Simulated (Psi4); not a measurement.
**SF6 (sulfur hexafluoride): PBE/6-31G(d) (spherical functions)**

What is the vertical singlet–triplet gap of SF6 (sulfur hexafluoride) at PBE/6-31G* (spherical functions)? 

The calculation is run with Psi4 1.11.

1 further run of the same task is left out (set aside as unsound or not needed). Runs told in other sessions of the task aren't counted.

### 1 Starting point

SF6: 7 atoms, total charge 0, spin state singlet. As SMILES, `FS(F)(F)(F)(F)F`. Geometry: relaxed at PBE0-D4/def2-TZVP.

Bond lengths: F1–S2 1.565 Å, S2–F3 1.565 Å, S2–F4 1.565 Å, S2–F5 1.565 Å, S2–F6 1.565 Å, S2–F7 1.565 Å. Some angles: F1–S2–F3 90.0°, F1–S2–F4 90.0°, F1–S2–F5 180.0°, F1–S2–F6 90.0°, F1–S2–F7 90.0°, F3–S2–F4 180.0°, F3–S2–F5 90.0°, F3–S2–F6 90.0°, F3–S2–F7 90.0°, F4–S2–F5 90.0°.

### 2 Energy and forces at PBE/6-31G(d) (spherical functions)

Contents of job.json:

```json
{
 "schema_name": "qcschema_input",
 "schema_version": 1,
 "molecule": {
  "schema_name": "qcschema_molecule",
  "schema_version": 2,
  "symbols": ["F", "S", "F", "F", "F", "F", "F"],
  "geometry": [-1.06966058, -2.47249876, 1.22102764, 0.0, 0.0, 0.0, 2.20085063, 0.02367827, 1.97587874, -2.20077504, -0.02371606, -1.97597322, 1.06956609, 2.47257435, -1.22098984, -1.66156059, 1.62304797, 1.8312202, 1.66156059, -1.62308577, -1.83116351],
  "molecular_charge": 0,
  "molecular_multiplicity": 1,
  "fix_symmetry": "c1",
  "fix_com": true,
  "fix_orientation": true
 },
 "driver": "gradient",
 "model": {
  "method": "pbe",
  "basis": "6-31G*"
 },
 "keywords": {
  "puream": true,
  "e_convergence": 1e-09,
  "d_convergence": 1e-08,
  "scf_type": "pk",
  "dft_radial_points": 99,
  "dft_spherical_points": 590,
  "scf_properties": ["DIPOLE", "WIBERG_LOWDIN_INDICES", "QUADRUPOLE"]
 }
}
```

Launch:

```console
$ psi4 --qcschema job.json -n 1 --memory 2200MB
```

stdout:

```text
[...]
  Running in c1 symmetry.
[...]
  Nuclear repulsion =  565.564094729426415
[...]
  Multiplicity = 1
[...]
  Nalpha       = 35
  Nbeta        = 35
[...]
    Number of basis functions: 102
[...]
   @RKS iter   1:  -996.18083203911522    6.98983e-01   7.76890e-03 ADIIS/DIIS
[...]
   @RKS iter   9:  -996.37851171851241   -2.50111e-12   8.55357e-09 DIIS
[...]
    Orbital Energies [Eh]
    ---------------------
    Doubly Occupied:
       1A    -88.482158     2A    -24.323243     3A    -24.323196
       4A    -24.323195     5A    -24.323193     6A    -24.323111
       7A    -24.323109     8A     -8.038924     9A     -6.063327
      10A     -6.063326    11A     -6.063326    12A     -1.298809
      13A     -1.173406    14A     -1.173405    15A     -1.173403
      16A     -1.120608    17A     -1.120607    18A     -0.733606
      19A     -0.595734    20A     -0.595734    21A     -0.595733
      22A     -0.480814    23A     -0.480814    24A     -0.480813
      25A     -0.463815    26A     -0.463813    27A     -0.398082
      28A     -0.398081    29A     -0.398081    30A     -0.389635
      31A     -0.389634    32A     -0.389634    33A     -0.349873
      34A     -0.349873    35A     -0.349872
[...]
  @RKS Final Energy:  -996.37851171851241
   => Energetics <=
    Nuclear Repulsion Energy =            565.5640947294264151
    One-Electron Energy =               -2509.3004784627569279
    Two-Electron Energy =                1035.3489560355885715
    DFT Exchange-Correlation Energy =     -87.9910840207705149
    Empirical Dispersion Energy =           0.0000000000000000
    VV10 Nonlocal Energy =                  0.0000000000000000
    Total Energy =                       -996.3785117185124136
[...]
 Multipole Moments:
 ------------------------------------------------------------------------------------
     Multipole            Electronic (a.u.)      Nuclear  (a.u.)        Total (a.u.)
 ------------------------------------------------------------------------------------
 L = 1.  Multiply by 2.5417464519 to convert [e a0] to [Debye]
 Dipole X            :          0.0001810           -0.0001701            0.0000109
 Dipole Y            :         -0.0000092           -0.0000000           -0.0000092
 Dipole Z            :          0.0000006            0.0000001            0.0000007
 Magnitude           :                                                    0.0000143
 L = 2.  Multiply by 1.3450342976 to convert [e a0^2] to [Debye ang]
 Quadrupole XX       :       -188.3094512          157.4718015          -30.8376497
 Quadrupole XY       :          0.0001990           -0.0002314           -0.0000323
[...]
  -Total Gradient:
     Atom            X                  Y                   Z
    ------   -----------------  -----------------  -----------------
       1        0.014419381712     0.033340813128    -0.016416415296
       2        0.000003357836    -0.000004685984     0.000000355755
       3       -0.029692084483    -0.000338033730    -0.026638115840
       4        0.029695772734     0.000334078386     0.026630202288
       5       -0.014423350881    -0.033331373631     0.016416379013
       6        0.022382165262    -0.021835192520    -0.024676707560
       7       -0.022385268063     0.021834455817     0.024684350519
[...]
```

The result, in JSON:

```text
{
 "driver": "gradient",
 "model": {
  "method": "pbe",
  "basis": "6-31G*"
 },
 "success": true,
 "return_result": [0.014419381712446111, 0.03334081312772136, -0.016416415295840425, 3.3578359198817425e-06, -4.685983502006911e-06, 3.557554901813618e-07, -0.029692084482967063, -0.00033803373042194055, -0.026638115839685755, 0.029695772734110698, 0.0003340783857199276, 0.026630202288126875, -0.014423350880875166, -0.03333137363091093, 0.016416379012620747, 0.022382165261949694, -0.021835192520493374, -0.02467670756033813, -0.02238526806251928, 0.02183445581741142, 0.02468435051887033],
 "properties": {
  "calcinfo_nbasis": 102,
  "calcinfo_nmo": 102,
  "calcinfo_nalpha": 35,
  "calcinfo_nbeta": 35,
  "calcinfo_natom": 7,
  "nuclear_repulsion_energy": 565.5640947294264,
  "return_energy": -996.3785117185124,
  "return_gradient": [0.014419381712446111, 0.03334081312772136, -0.016416415295840425, 3.3578359198817425e-06, -4.685983502006911e-06, 3.557554901813618e-07, -0.029692084482967063, -0.00033803373042194055, -0.026638115839685755, 0.029695772734110698, 0.0003340783857199276, 0.026630202288126875, -0.014423350880875166, -0.03333137363091093, 0.016416379012620747, 0.022382165261949694, -0.021835192520493374, -0.02467670756033813, -0.02238526806251928, 0.02183445581741142, 0.02468435051887033],
  "scf_one_electron_energy": -2509.300478462757,
  "scf_two_electron_energy": 1035.3489560355886,
  "scf_xc_energy": -87.99108402077051,
  "scf_dipole_moment": [1.0941888565763058e-05, -9.155668976607023e-06, 6.895582246313481e-07],
  "scf_total_energy": -996.3785117185124,
  "scf_total_gradient": [0.014419381712446111, 0.03334081312772136, -0.016416415295840425, 3.3578359198817425e-06, -4.685983502006911e-06, 3.557554901813618e-07, -0.029692084482967063, -0.00033803373042194055, -0.026638115839685755, 0.029695772734110698, 0.0003340783857199276, 0.026630202288126875, -0.014423350880875166, -0.03333137363091093, 0.016416379012620747, 0.022382165261949694, -0.021835192520493374, -0.02467670756033813, -0.02238526806251928, 0.02183445581741142, 0.02468435051887033],
  "scf_iterations": 9
 }
}
```

It took 29 s on 1 thread of AMD EPYC 7R43 (Zen 3), shared host; peak memory 0.91 GiB.

### 3 The triplet at the same level

Contents of f6s.dat:

```
memory 2200 MB

molecule system {
  0 3
  F     -0.566040    -1.308390     0.646140
  S      0.000000     0.000000     0.000000
  F      1.164640     0.012530     1.045590
  F     -1.164600    -0.012550    -1.045640
  F      0.565990     1.308430    -0.646120
  F     -0.879260     0.858880     0.969040
  F      0.879260    -0.858900    -0.969010
  units angstrom
  symmetry c1
  no_reorient
  no_com
}

set {
  basis 6-31G*
  reference uks
  puream true
  e_convergence 1e-09
  d_convergence 1e-08
  scf_type pk
  dft_radial_points 99
  dft_spherical_points 590
  maxiter 100
}

energy_value, wavefunction = gradient('pbe', return_wfn=True)
oeprop(wavefunction, 'DIPOLE', 'MULLIKEN_CHARGES', 'WIBERG_LOWDIN_INDICES', title='PBE')
print_variables()
```

Launch:

```console
$ psi4 -n 1 f6s.dat f6s.out
```

f6s.out, shortened:

```text
[...]
  Running in c1 symmetry.
[...]
  Nuclear repulsion =  565.564093798421709
[...]
  Multiplicity = 3
[...]
  Nalpha       = 36
  Nbeta        = 34
[...]
    Number of basis functions: 102
[...]
   @UKS iter   1:  -995.96197595654439    9.17840e-01   6.42295e-03 DIIS/ADIIS
[...]
   @UKS iter  77:  -996.10176593975143   -2.27374e-12   2.14467e-09 DIIS
[...]
   @S^2 Observed:                2.001142420E+00
[...]
  @UKS Final Energy:  -996.10176593975143
   => Energetics <=
    Nuclear Repulsion Energy =            565.5640937984217089
    One-Electron Energy =               -2510.4512303738019909
    Two-Electron Energy =                1036.8344923069948891
    DFT Exchange-Correlation Energy =     -88.0491216713660094
    Empirical Dispersion Energy =           0.0000000000000000
    VV10 Nonlocal Energy =                  0.0000000000000000
    Total Energy =                       -996.1017659397514308
  UHF NO Occupations:
  HONO-2 :   34  A 1.9999168
  HONO-1 :   35  A 1.0000000
[...]
  -Total Gradient:
     Atom            X                  Y                   Z
    ------   -----------------  -----------------  -----------------
       1        0.052474704215     0.121615662830    -0.059990508907
       2        0.000000158882    -0.000000232259    -0.000000237176
       3       -0.108148910040    -0.001155267794    -0.097233781743
       4        0.108148722306     0.001155697054     0.097234753361
       5       -0.052474515325    -0.121616543151     0.059990802670
       6        0.081577367065    -0.079825115386    -0.090050887943
       7       -0.081577551931     0.079825862809     0.090049911555
[...]
 Multipole Moments:
 ------------------------------------------------------------------------------------
     Multipole            Electronic (a.u.)      Nuclear  (a.u.)        Total (a.u.)
 ------------------------------------------------------------------------------------
[...]
```

It took 2.9 min on 1 thread of AMD EPYC 7R43 (Zen 3), shared host; peak memory 0.92 GiB.

### 4 Summary of results

Level: PBE/6-31G* (spherical functions).

| quantity | value |
| --- | --- |
| singlet: total energy | -996.37851 Eh |
| singlet: dipole moment | 0.00 D |
| singlet: HOMO energy | -9.52 eV |
| singlet: LUMO energy | -2.03 eV |
| singlet: HOMO–LUMO gap | 7.49 eV |
| singlet: largest force on an atom | 2.051 eV/Å |
| triplet: total energy | -996.10177 Eh |
| triplet: dipole moment | 0.00 D |
| triplet: HOMO energy (highest over α and β) | -1.71 eV |
| triplet: ⟨S²⟩ | 2.001 |
| triplet: largest force on an atom | 7.479 eV/Å |
| vertical energy of the triplet above the singlet | 7.531 eV |

**Reading.** At this shape the triplet lies 7.53 eV (174 kcal/mol) above the singlet. The largest force (singlet) is 2.05 eV/Å: the shape isn't a stationary point for this species at this level.
